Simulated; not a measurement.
# GeAu: from a guess to a relaxed structure, part 2 of 3

Where does this trial cell of GeAu go when cell and atoms are let free?

DFT PBE, scalar-relativistic, plane waves, PAW.

## (3) Full relaxation

The input, input.yaml:

```yaml
crystal:
  lattice:
    - [3.18627058, 0.0, 0.0]
    - [-1.59313529, 2.75939126, 0.0]
    - [0.0, 0.0, 4.29044972]
  atoms:
    - { symbol: Ge, position: [0.0, 0.0, 0.0] }
    - { symbol: Au, position: [0.33333333, 0.66666667, 0.5] }
basis:
  ecutwfc: 420
kpoints:
  mp_grid: { grid: [18, 18, 14] }
hamiltonian:
  xc: pbe
scf:
  occupations: { method: gaussian, width: 0.1 }
output:
  forces: true
  stress: true
  eigenvalues: true
relax:
  adjacent_minimum: "off"
  f_tol: 0.01
  max_steps: 80
  cell: { stress_tol: 0.05 }
```

Started as:

```console
$ dft run input.yaml --threads 1 --pin off --max-ram 2048MiB --backend cpu --events-out ev --progress --plain --runs-dir out
```

Output:

```text
Warning: RAYON_NUM_THREADS=1 ignored (pool sized by the plan → 1); use --threads N
Engine: dft, aarch64-unknown-linux-gnu
Pseudopotentials: kind: paw
Pseudopotential: Ge, paw, valence charge 14, recommended cutoff 420 eV (normal), Ge.paw
Pseudopotential: Au, paw, valence charge 19, recommended cutoff 420 eV (normal), Au.paw
Functional definition: PBE
  parameter kappa = 0.804
  parameter beta = 0.06672455060314922
  exchange = pbe_x(kappa = kappa, mu = beta*pi^2/3)
  correlation = pbe_c(beta = beta)
Crystal: 2 atoms, lattice volume = 37.722 Å³
Basis set: ecut = 420 eV, 723 PW (Γ), exchange–correlation on 48×48×60 points (8 copies of the dense FFT grid, shifted against one another)
Bands: 21, of which v1, the nominal top of the filled ones, is band 17 counted from 1 (16 counted from 0)
Symmetry: 12 space group operations
Space group: P-6m2 (ITA 187), of the structure as read, at distance tolerance 3.4e-5 Å
k-points: 296 of 4536 (time reversal used)
Non-local potential: Ge, projectors of the file, l = 0: 2, l = 1: 2, l = 2: 3, l = 3: 1
Non-local potential: Au, projectors of the file, l = 0: 3, l = 1: 2, l = 2: 2, l = 3: 1
PAW form: soft (Blöchl's): semilocal exchange-correlation on the pseudo side does not see the compensation charge
PAW one-centre angular grid: Ge, 590 points (default); XC on 64 Gauss nodes
PAW one-centre angular grid: Au, 590 points (default); XC on 64 Gauss nodes
Initial density: superposition of atomic densities (neutral atoms: chi_scale 0, normalization atom), corrected by the library's trained network
Initial wavefunctions: pseudopotential atomic-orbital guess
Functional: x = pbe(κ = 0.804, μ = 0.2195149727645171), c = pbe(β = 0.06672455060314922)
SCF iter   1: F=—  HF=-17443.946805 eV  |F-HF|=—  |Δ(HF+E_count)|=         —  Δρ=1.98e-3  dr2=7.51e-4  ethr=1.77e-3  ⟨swp⟩=5.4  Hψ=24973  notcnv=0
preconditioner: auto → none  [metal: Δε(μ)=0.020 eV  Ē_g=18.074 eV  σ=0.100 eV  W_gap=0.11  n_scr=8 (ndim 8)  ℏωp=30.2 eV  f_vac=0.000  D(μ)=0.86/eV (n_scr^D=2)  sad-step TF]
SCF iter   2: F=—  HF=-17443.947747 eV  |F-HF|=—  |Δ(HF+E_count)|=   9.42e-4  Δρ=1.22e-3  dr2=3.77e-4  ethr=2.28e-6  ⟨swp⟩=2.0  Hψ=10817  notcnv=0
SCF iter   3: F=—  HF=-17443.947941 eV  |F-HF|=—  |Δ(HF+E_count)|=   1.94e-4  Δρ=1.52e-4  dr2=9.55e-6  ethr=1.14e-6  ⟨swp⟩=2.1  Hψ=8282  notcnv=0
SCF iter   4: F=—  HF=-17443.947949 eV  |F-HF|=—  |Δ(HF+E_count)|=   7.13e-6  Δρ=4.16e-5  dr2=2.79e-7  ethr=2.89e-8  ⟨swp⟩=2.1  Hψ=9769  notcnv=0
iter 5 did not close the SCF: its close was put off for the readings that it lacked (scf_convergence_deferred on its scf_iter line)
SCF iter   5: F=-17443.947949 eV  HF=-17443.947949 eV  |F-HF|=6.59e-8  |Δ(HF+E_count)|=   1.88e-7  Δρ=1.05e-5  dr2=2.75e-8  ethr=8.44e-10  ⟨swp⟩=2.0  Hψ=10543  notcnv=0
SCF iter   6: F=-17443.947949 eV  HF=-17443.947949 eV  |F-HF|=1.82e-11  |Δ(HF+E_count)|=   2.40e-8  Δρ=3.27e-6  dr2=1.89e-9  ethr=8.32e-11  ⟨swp⟩=3.2  Hψ=23370  notcnv=0
SCF 1 converged in 6 iterations: F = -17443.947949 eV  dr2 = 1.89e-9
relax step   1: F+E_penalty+E_count = -17443.94794877 eV  Δ(F+E_penalty+E_count) = +0.000e0 eV  max|allowed force component| = 4.626e-18 eV/Å  Δτ_max = 0.0000 Å  P = +1.504 GPa  Ω = 37.722 Å³  (6 SCF iters, dr2 threshold 1.00e-7 eV, accepted)
Crystal: 2 atoms, lattice volume = 39.319 Å³
Basis set: ecut = 420 eV, 747 PW (Γ), exchange–correlation on 48×48×60 points (8 copies of the dense FFT grid, shifted against one another)
Initial density: handed on by an earlier stage of this run
Initial wavefunctions: those handed on with the density
iter 1 solved again at ethr=8.77e-5 eV; its pass at ethr=3.10e-3 eV (dr2=2.89e-2 eV) is discarded
SCF iter   1: F=—  HF=-17443.959606 eV  |F-HF|=—  |Δ(HF+E_count)|=         —  Δρ=5.37e-3  dr2=2.89e-2  ethr=8.77e-5  ⟨swp⟩=1.0  Hψ=33777  notcnv=0
preconditioner: auto → none  [metal: Δε(μ)=0.023 eV  Ē_g=17.836 eV  σ=0.100 eV  W_gap=0.13  n_scr=8 (ndim 8)  ℏωp=29.6 eV  f_vac=0.000  D(μ)=0.78/eV (n_scr^D=2)]
SCF iter   2: F=—  HF=-17443.952667 eV  |F-HF|=—  |Δ(HF+E_count)|=   6.94e-3  Δρ=1.49e-3  dr2=1.44e-3  ethr=8.76e-5  ⟨swp⟩=2.0  Hψ=6898  notcnv=0
SCF iter   3: F=—  HF=-17443.952337 eV  |F-HF|=—  |Δ(HF+E_count)|=   3.30e-4  Δρ=4.15e-4  dr2=4.70e-5  ethr=4.37e-6  ⟨swp⟩=2.1  Hψ=7972  notcnv=0
SCF iter   4: F=—  HF=-17443.952349 eV  |F-HF|=—  |Δ(HF+E_count)|=   1.25e-5  Δρ=8.49e-5  dr2=1.72e-6  ethr=1.42e-7  ⟨swp⟩=2.0  Hψ=10812  notcnv=0
iter 5 did not close the SCF: its close was put off for the readings that it lacked (scf_convergence_deferred on its scf_iter line)
SCF iter   5: F=-17443.952349 eV  HF=-17443.952349 eV  |F-HF|=1.03e-7  |Δ(HF+E_count)|=   6.84e-7  Δρ=2.82e-5  dr2=1.09e-7  ethr=5.20e-9  ⟨swp⟩=2.0  Hψ=9863  notcnv=0
SCF iter   6: F=-17443.952349 eV  HF=-17443.952349 eV  |F-HF|=5.41e-9  |Δ(HF+E_count)|=   1.20e-7  Δρ=5.43e-6  dr2=4.94e-9  ethr=3.31e-10  ⟨swp⟩=2.3  Hψ=22433  notcnv=0
SCF 2 converged in 6 iterations: F = -17443.952349 eV  dr2 = 4.94e-9
relax step   2: F+E_penalty+E_count = -17443.95234883 eV  Δ(F+E_penalty+E_count) = -4.400e-3 eV  max|allowed force component| = 0.000e0 eV/Å  Δτ_max = 0.0000 Å  P = -1.737 GPa  Ω = 39.319 Å³  energy of the carried Pulay correction = -3.819e-4 eV  (6 SCF iters, dr2 threshold 2.00e-7 eV, accepted)
Crystal: 2 atoms, lattice volume = 39.022 Å³
iter 1 solved again at ethr=3.56e-6 eV; its pass at ethr=3.10e-3 eV (dr2=1.17e-3 eV) is discarded
SCF iter   1: F=—  HF=-17443.959549 eV  |F-HF|=—  |Δ(HF+E_count)|=         —  Δρ=1.31e-3  dr2=9.96e-4  ethr=3.56e-6  ⟨swp⟩=2.0  Hψ=36098  notcnv=0
preconditioner: auto → none  [metal: Δε(μ)=0.026 eV  Ē_g=17.899 eV  σ=0.100 eV  W_gap=0.15  n_scr=8 (ndim 8)  ℏωp=29.7 eV  f_vac=0.000  D(μ)=0.84/eV (n_scr^D=2)]
SCF iter   2: F=—  HF=-17443.959336 eV  |F-HF|=—  |Δ(HF+E_count)|=   2.13e-4  Δρ=4.56e-4  dr2=7.24e-5  ethr=3.02e-6  ⟨swp⟩=2.2  Hψ=7468  notcnv=0
SCF iter   3: F=—  HF=-17443.959337 eV  |F-HF|=—  |Δ(HF+E_count)|=   1.25e-6  Δρ=1.21e-4  dr2=3.17e-6  ethr=2.19e-7  ⟨swp⟩=1.9  Hψ=7356  notcnv=0
iter 4 did not close the SCF: its close was put off for the readings that it lacked (scf_convergence_deferred on its scf_iter line)
SCF iter   4: F=-17443.959338 eV  HF=-17443.959338 eV  |F-HF|=8.57e-9  |Δ(HF+E_count)|=   1.57e-7  Δρ=1.94e-5  dr2=6.65e-8  ethr=9.59e-9  ⟨swp⟩=2.3  Hψ=9279  notcnv=0
iter 5 did not close the SCF: its close was put off for the readings that it lacked (scf_convergence_deferred on its scf_iter line)
SCF iter   5: F=-17443.959338 eV  HF=-17443.959338 eV  |F-HF|=6.89e-9  |Δ(HF+E_count)|=   2.40e-8  Δρ=5.87e-6  dr2=5.73e-9  ethr=2.01e-10  ⟨swp⟩=2.0  Hψ=10133  notcnv=0
SCF iter   6: F=-17443.959338 eV  HF=-17443.959338 eV  |F-HF|=8.37e-11  |Δ(HF+E_count)|=   1.67e-9  Δρ=1.13e-6  dr2=2.06e-10  ethr=1.74e-11  ⟨swp⟩=1.6  Hψ=17673  notcnv=0
SCF 3 converged in 6 iterations: F = -17443.959338 eV  dr2 = 2.06e-10
relax step   3: F+E_penalty+E_count = -17443.95933757 eV  Δ(F+E_penalty+E_count) = -6.989e-3 eV  max|allowed force component| = 1.850e-17 eV/Å  Δτ_max = 0.0000 Å  P = -0.974 GPa  Ω = 39.022 Å³  energy of the carried Pulay correction = -3.063e-4 eV  (6 SCF iters, dr2 threshold 2.00e-7 eV, accepted)
[... from here on, the SCF cycles and remarks between the steps are left out ...]
relax step   4: F+E_penalty+E_count = -17443.97995254 eV  Δ(F+E_penalty+E_count) = -2.061e-2 eV  max|allowed force component| = 1.850e-17 eV/Å  Δτ_max = 0.0000 Å  P = +1.283 GPa  Ω = 38.610 Å³  energy of the carried Pulay correction = -1.826e-4 eV  (6 SCF iters, dr2 threshold 2.00e-7 eV, accepted)
relax step   5: F+E_penalty+E_count = -17443.99229866 eV  Δ(F+E_penalty+E_count) = -1.235e-2 eV  max|allowed force component| = 1.619e-17 eV/Å  Δτ_max = 0.0000 Å  P = +0.227 GPa  Ω = 39.534 Å³  energy of the carried Pulay correction = -3.863e-4 eV  (6 SCF iters, dr2 threshold 2.00e-7 eV, accepted)
relax step   6: F+E_penalty+E_count = -17443.99421749 eV  Δ(F+E_penalty+E_count) = -1.919e-3 eV  max|allowed force component| = 1.388e-17 eV/Å  Δτ_max = 0.0000 Å  P = +0.482 GPa  Ω = 39.894 Å³  energy of the carried Pulay correction = -4.507e-4 eV  (6 SCF iters, dr2 threshold 2.00e-7 eV, accepted)
relax step   7: F+E_penalty+E_count = -17443.99490099 eV  Δ(F+E_penalty+E_count) = -6.835e-4 eV  max|allowed force component| = 1.850e-17 eV/Å  Δτ_max = 0.0000 Å  P = +0.033 GPa  Ω = 40.011 Å³  energy of the carried Pulay correction = -4.823e-4 eV  (6 SCF iters, dr2 threshold 2.00e-7 eV, accepted)
relax step   8: F+E_penalty+E_count = -17443.99492558 eV  Δ(F+E_penalty+E_count) = -2.459e-5 eV  max|allowed force component| = 1.388e-17 eV/Å  Δτ_max = 0.0000 Å  P = +0.012 GPa  Ω = 39.984 Å³  energy of the carried Pulay correction = -4.777e-4 eV  (6 SCF iters, dr2 threshold 1.88e-8 eV, accepted)
relax step   9: F+E_penalty+E_count = -17443.99794846 eV  Δ(F+E_penalty+E_count) = -3.023e-3 eV  max|allowed force component| = 3.007e-17 eV/Å  Δτ_max = 0.0000 Å  P = +0.193 GPa  Ω = 39.984 Å³  stress off target by 2.94e-1 GPa  SCF on the basis re-selected at this cell (its energy is not comparable with the rows above)  (7 SCF iters)
relax step  10: F+E_penalty+E_count = -17443.99876179 eV  Δ(F+E_penalty+E_count) = -8.133e-4 eV  max|allowed force component| = 4.626e-18 eV/Å  Δτ_max = 0.0000 Å  P = +0.041 GPa  Ω = 40.216 Å³  energy of the carried Pulay correction = -6.152e-5 eV  (6 SCF iters, dr2 threshold 2.00e-7 eV, accepted)
relax step  11: F+E_penalty+E_count = -17443.99960461 eV  Δ(F+E_penalty+E_count) = -8.428e-4 eV  max|allowed force component| = 1.850e-17 eV/Å  Δτ_max = 0.0000 Å  P = +0.026 GPa  Ω = 40.424 Å³  energy of the carried Pulay correction = -1.200e-4 eV  (6 SCF iters, dr2 threshold 2.73e-8 eV, accepted)
relax step  12: F+E_penalty+E_count = -17444.00103847 eV  Δ(F+E_penalty+E_count) = -1.434e-3 eV  max|allowed force component| = 1.850e-17 eV/Å  Δτ_max = 0.0000 Å  P = +0.024 GPa  Ω = 40.632 Å³  energy of the carried Pulay correction = -1.811e-4 eV  (6 SCF iters, dr2 threshold 3.54e-8 eV, accepted)
relax step  13: F+E_penalty+E_count = -17444.01226284 eV  Δ(F+E_penalty+E_count) = -1.122e-2 eV  max|allowed force component| = 2.776e-17 eV/Å  Δτ_max = 0.0000 Å  P = +0.069 GPa  Ω = 40.998 Å³  energy of the carried Pulay correction = -2.969e-4 eV  (6 SCF iters, dr2 threshold 2.00e-7 eV, accepted)
relax step  14: F+E_penalty+E_count = -17444.02984827 eV  Δ(F+E_penalty+E_count) = -1.759e-2 eV  max|allowed force component| = 2.313e-17 eV/Å  Δτ_max = 0.0000 Å  P = +0.116 GPa  Ω = 41.303 Å³  energy of the carried Pulay correction = -4.033e-4 eV  (6 SCF iters, dr2 threshold 2.00e-7 eV, accepted)
relax step  15: F+E_penalty+E_count = -17444.05522862 eV  Δ(F+E_penalty+E_count) = -2.538e-2 eV  max|allowed force component| = 2.313e-17 eV/Å  Δτ_max = 0.0000 Å  P = +0.257 GPa  Ω = 41.293 Å³  energy of the carried Pulay correction = -4.064e-4 eV  (6 SCF iters, dr2 threshold 2.00e-7 eV, accepted)
relax step  16: F+E_penalty+E_count = -17444.07249114 eV  Δ(F+E_penalty+E_count) = -1.726e-2 eV  max|allowed force component| = 4.626e-17 eV/Å  Δτ_max = 0.0000 Å  P = +0.976 GPa  Ω = 41.021 Å³  energy of the carried Pulay correction = -3.237e-4 eV  (6 SCF iters, dr2 threshold 2.00e-7 eV, accepted)
relax step  17: F+E_penalty+E_count = -17444.06978231 eV  Δ(F+E_penalty+E_count) = +2.709e-3 eV  max|allowed force component| = 1.850e-17 eV/Å  Δτ_max = 0.0000 Å  P = -0.106 GPa  Ω = 41.474 Å³  energy of the carried Pulay correction = -4.723e-4 eV  (5 SCF iters, dr2 threshold 2.00e-7 eV, rejected (line search))
relax step  18: F+E_penalty+E_count = -17444.07562801 eV  Δ(F+E_penalty+E_count) = -3.137e-3 eV  max|allowed force component| = 9.252e-18 eV/Å  Δτ_max = 0.0000 Å  P = -0.046 GPa  Ω = 41.416 Å³  energy of the carried Pulay correction = -4.540e-4 eV  (8 SCF iters, accepted)
relax step  19: F+E_penalty+E_count = -17444.07565794 eV  Δ(F+E_penalty+E_count) = -2.993e-5 eV  max|allowed force component| = 1.850e-17 eV/Å  Δτ_max = 0.0000 Å  P = -0.001 GPa  Ω = 41.398 Å³  energy of the carried Pulay correction = -4.478e-4 eV  (4 SCF iters, dr2 threshold 4.86e-8 eV, accepted)
relax step  20: F+E_penalty+E_count = -17444.10578417 eV  Δ(F+E_penalty+E_count) = -3.013e-2 eV  max|allowed force component| = 3.007e-17 eV/Å  Δτ_max = 0.0000 Å  P = +1.337 GPa  Ω = 41.398 Å³  stress off target by 1.99e0 GPa  SCF on the basis re-selected at this cell (its energy is not comparable with the rows above)  (9 SCF iters)
relax step  21: F+E_penalty+E_count = -17444.11245524 eV  Δ(F+E_penalty+E_count) = -6.671e-3 eV  max|allowed force component| = 1.388e-17 eV/Å  Δτ_max = 0.0000 Å  P = +0.923 GPa  Ω = 41.733 Å³  energy of the carried Pulay correction = -8.171e-5 eV  (5 SCF iters, dr2 threshold 2.00e-7 eV, accepted)
relax step  22: F+E_penalty+E_count = -17444.11591518 eV  Δ(F+E_penalty+E_count) = -3.460e-3 eV  max|allowed force component| = 3.469e-17 eV/Å  Δτ_max = 0.0000 Å  P = +0.015 GPa  Ω = 42.352 Å³  energy of the carried Pulay correction = -2.326e-4 eV  (5 SCF iters, dr2 threshold 2.00e-7 eV, accepted)
relax step  23: F+E_penalty+E_count = -17444.11603155 eV  Δ(F+E_penalty+E_count) = -1.164e-4 eV  max|allowed force component| = 9.252e-18 eV/Å  Δτ_max = 0.0000 Å  P = +0.054 GPa  Ω = 42.389 Å³  energy of the carried Pulay correction = -2.409e-4 eV  (4 SCF iters, dr2 threshold 9.01e-8 eV, accepted)
relax step  24: F+E_penalty+E_count = -17444.11603387 eV  Δ(F+E_penalty+E_count) = -2.323e-6 eV  max|allowed force component| = 4.857e-17 eV/Å  Δτ_max = 0.0000 Å  P = +0.002 GPa  Ω = 42.410 Å³  energy of the carried Pulay correction = -2.462e-4 eV  (4 SCF iters, dr2 threshold 2.40e-8 eV, accepted)
Basis set: ecut = 420 eV, 825 PW (Γ), exchange–correlation on 60×60×40 points (8 copies of the dense FFT grid, shifted against one another)
iter 1 solved again at ethr=1.96e-8 eV; its pass at ethr=3.10e-3 eV (dr2=6.48e-6 eV) is discarded
SCF iter   1: F=—  HF=-17444.112920 eV  |F-HF|=—  |Δ(HF+E_count)|=         —  Δρ=7.28e-4  dr2=6.11e-6  ethr=1.96e-8  ⟨swp⟩=3.7  Hψ=41998  notcnv=0
preconditioner: auto → none  [metal: Δε(μ)=0.002 eV  Ē_g=17.875 eV  σ=0.100 eV  W_gap=0.01  n_scr=8 (ndim 8)  ℏωp=28.5 eV  f_vac=0.061  D(μ)=0.67/eV (n_scr^D=0)]
SCF iter   2: F=—  HF=-17444.115452 eV  |F-HF|=—  |Δ(HF+E_count)|=   2.53e-3  Δρ=3.65e-4  dr2=1.71e-6  ethr=1.85e-8  ⟨swp⟩=2.0  Hψ=8405  notcnv=0
SCF iter   3: F=—  HF=-17444.116155 eV  |F-HF|=—  |Δ(HF+E_count)|=   7.03e-4  Δρ=1.42e-4  dr2=6.67e-7  ethr=5.18e-9  ⟨swp⟩=2.0  Hψ=8393  notcnv=0
SCF iter   4: F=—  HF=-17444.116267 eV  |F-HF|=—  |Δ(HF+E_count)|=   1.12e-4  Δρ=3.67e-5  dr2=1.84e-7  ethr=2.02e-9  ⟨swp⟩=2.0  Hψ=8386  notcnv=0
SCF iter   5: F=—  HF=-17444.116273 eV  |F-HF|=—  |Δ(HF+E_count)|=   6.12e-6  Δρ=1.21e-5  dr2=1.20e-8  ethr=5.57e-10  ⟨swp⟩=2.3  Hψ=8538  notcnv=0
SCF iter   6: F=—  HF=-17444.116274 eV  |F-HF|=—  |Δ(HF+E_count)|=   7.54e-7  Δρ=2.30e-6  dr2=4.60e-10  ethr=3.63e-11  ⟨swp⟩=2.6  Hψ=10049  notcnv=0
SCF iter   7: F=-17444.116274 eV  HF=-17444.116274 eV  |F-HF|=3.20e-10  |Δ(HF+E_count)|=   2.72e-8  Δρ=2.92e-7  dr2=1.58e-11  ethr=1.00e-12  ⟨swp⟩=4.2  Hψ=29547  notcnv=0
SCF 25 converged in 7 iterations: F = -17444.116274 eV  dr2 = 1.58e-11
relax step  25: F+E_penalty+E_count = -17444.11627362 eV  Δ(F+E_penalty+E_count) = -2.397e-4 eV  max|allowed force component| = 4.857e-17 eV/Å  Δτ_max = 0.0000 Å  P = +0.000 GPa  Ω = 42.410 Å³  stress off target by 1.42e-3 GPa  SCF on the basis re-selected at this cell (its energy is not comparable with the rows above)  (7 SCF iters)
basis re-selected at this cell: Δ(F+E_penalty+E_count) = -2.397e-4 eV, ΔP = -0.002 GPa vs the last step (what re-selecting the basis moved, of the pressure what is left beyond the Pulay correction that the steps carried, after the strain that the cell walked since its last selection, with what the two solves' SCF thresholds leave and, on support functions, any second-order correction that the steps lacked; it is no measure of the basis error at this ecutwfc). The dense FFT grid was sized anew with the basis: this SCF ran on 30×30×20 points, the steps before it on 27×27×20, so part of this shift can come from that change (see relax.cell in the input reference). This SCF's stress stands 1.42e-3 GPa from its target on what of the cell is left free (relax.cell.stress_tol is 5.00e-2 GPa) and its largest allowed force component is 4.86e-17 eV/Å (relax.f_tol is 1.00e-2 eV/Å): within both
SCF converged after 7 iterations
Free energy (F): -17444.116274 eV
Harris-Foulkes:  -17444.116274 eV  (|F-HF|=3.20e-10)
Internal energy: -17444.112932 eV  (E = F + TS)
E sigma→0 (E₀):  -17444.114603 eV
Entropy (-TS):   -0.003341 eV (-1.671 meV/atom)
Fermi energy:    12.525785 eV
--- Per-component energies (eV) ---
  E_band       = -456.520315
  E_kinetic    = 714.092377
  E_local      = -4625.516571  (includes V_loc(G=0)·N_el)
  E_nonlocal   = 488.621905
  E_hartree    = 1987.060806
  E_xc         = -303.228468
  E_vxc        = -339.219111  (∫ρ·V_xc dr)
  E_paw        = -11723.187987  (= ΣΔE_a)
  E_vpaw       = -668.622395  (= ΣTr[D̂ρ^β])
  E_aug_tail   = 0.001737  (compensation charges beyond the density's cutoff)
  E_ewald      = -3981.956730
  E_smearing   = -0.003341  (= −TS)
  E_closure    = 0.000000  (closes the sum)
  Σ components = -17444.116274   (vs F -17444.116274, Δ=0.00e0)
--- Forces (eV/Å), atoms counted from 1 ---
  atom   1  Ge     0.00000000    -0.00000000    -0.00000000
  atom   2  Au    -0.00000000    -0.00000000    -0.00000000
  max |Σ_I F_I| component: 1.62e-16 eV/Å
--- Stress (GPa, compression-positive) ---
       -0.000007       0.000000       0.000000
        0.000000      -0.000007       0.000000
        0.000000       0.000000       0.001424
  P = ⅓ Tr σ = 0.0005 GPa (0.005 kbar)
--- Band table (eV; the first three rows and the last of 296) ---
  k-point 0: bands = ["-93.1839", "-44.6085", "-44.6085", "-44.5927", "-12.1955", "-12.1301", "-12.1301", "-12.1101", "-12.1101", "1.2615", "6.7057", "7.3833", "7.3833", "9.1005", "9.1005", "13.9824", "14.1839", "14.1839", "18.3999", "18.5696", "18.5696"]
  k-point 1: bands = ["-93.1837", "-44.6080", "-44.6080", "-44.5983", "-12.1895", "-12.1300", "-12.1300", "-12.1123", "-12.1123", "1.3602", "6.8106", "7.4163", "7.4163", "8.9838", "8.9838", "13.9757", "14.3199", "14.3199", "17.5505", "18.6490", "18.6490"]
  k-point 2: bands = ["-93.1832", "-44.6139", "-44.6067", "-44.6067", "-12.1726", "-12.1296", "-12.1296", "-12.1184", "-12.1184", "1.6538", "7.1045", "7.5073", "7.5073", "8.6904", "8.6904", "13.8389", "14.6639", "14.6639", "16.1646", "18.8924", "18.8924"]
  k-point 295: bands = ["-93.1800", "-44.7043", "-44.5997", "-44.5996", "-12.1565", "-12.1539", "-12.1238", "-12.1233", "-12.0718", "4.8276", "6.6389", "7.2454", "8.4988", "9.1782", "10.2801", "11.0852", "11.2162", "13.8842", "15.4793", "15.6160", "21.6028"]
--- Relaxed structure (22 steps of the walk, 21 accepted, 3 SCFs on fresh bases) ---
  F+E_penalty+E_count = -17444.11627362 eV   max|allowed force component| = 4.857e-17 eV/Å   (the final SCF, on the basis selected at the relaxed cell)
  cell:  # Å, volume = 42.4096 Å³
    - [4.114041932690483, -2.9275896503384642e-33, 0.0]
    - [-2.0570209663452417, 3.5628648259443882, 0.0]
    - [0.0, 0.0, 2.893318961615347]
  atoms:
    - { symbol: Ge, position: [-1.8503717008154222e-17, -9.251858607474697e-18, 0.0] }
    - { symbol: Au, position: [0.33333333333333326, 0.6666666666666665, 0.5] }
```

It took 10 min on 1 thread of Arm Neoverse V1, shared host; peak memory 0.59 GiB.

Relaxation path:

| step | E - E(step 1) (eV/cell) | largest force component (eV/Å) | pressure (GPa) | volume (Å³) |
| --- | --- | --- | --- | --- |
| 1 | 0.0000 | 0.0000 | 1.50 | 37.72 |
| 2 | -0.0044 | 0.0000 | -1.74 | 39.32 |
| 3 | -0.0114 | 0.0000 | -0.97 | 39.02 |
| 4 | -0.0320 | 0.0000 | 1.28 | 38.61 |
| 5 | -0.0444 | 0.0000 | 0.23 | 39.53 |
| 6 | -0.0463 | 0.0000 | 0.48 | 39.89 |
| 7 | -0.0470 | 0.0000 | 0.03 | 40.01 |
| 8 | -0.0470 | 0.0000 | 0.01 | 39.98 |
| 9 | -0.0500 | 0.0000 | 0.19 | 39.98 |
| 10 | -0.0508 | 0.0000 | 0.04 | 40.22 |
| 11 | -0.0517 | 0.0000 | 0.03 | 40.42 |
| 12 | -0.0531 | 0.0000 | 0.02 | 40.63 |
| 13 | -0.0643 | 0.0000 | 0.07 | 41.00 |
| 14 | -0.0819 | 0.0000 | 0.12 | 41.30 |
| 15 | -0.1073 | 0.0000 | 0.26 | 41.29 |
| 16 | -0.1245 | 0.0000 | 0.98 | 41.02 |
| 17 | -0.1218 | 0.0000 | -0.11 | 41.47 |
| 18 | -0.1277 | 0.0000 | -0.05 | 41.42 |
| 19 | -0.1277 | 0.0000 | 0.00 | 41.40 |
| 20 | -0.1578 | 0.0000 | 1.34 | 41.40 |
| 21 | -0.1645 | 0.0000 | 0.92 | 41.73 |
| 22 | -0.1680 | 0.0000 | 0.02 | 42.35 |
| 23 | -0.1681 | 0.0000 | 0.05 | 42.39 |
| 24 | -0.1681 | 0.0000 | 0.00 | 42.41 |
| 25 | -0.1683 | 0.0000 | 0.00 | 42.41 |

Step 1 is the start. Steps 9, 20, 25 each repeat the geometry before them on a plane-wave basis chosen anew, so the energy can jump there without any move. Step 17 was tried and not accepted.

|  | before | after | change |
| --- | --- | --- | --- |
| a (Å) | 3.186 | 4.114 | +29.1 % |
| b (Å) | 3.186 | 4.114 | +29.1 % |
| c (Å) | 4.290 | 2.893 | -32.6 % |
| volume (Å³/atom) | 18.86 | 21.20 | +12.4 % |
| shortest distance (Å) | 2.826 | 2.781 | -1.6 % |
| space group (0.01 Å) | P-6m2 | P-6m2 | same |

Forces and stress were held to the start's 12 operations: a distortion of lower symmetry was not tested.

(Continued in part 3 of 3.)
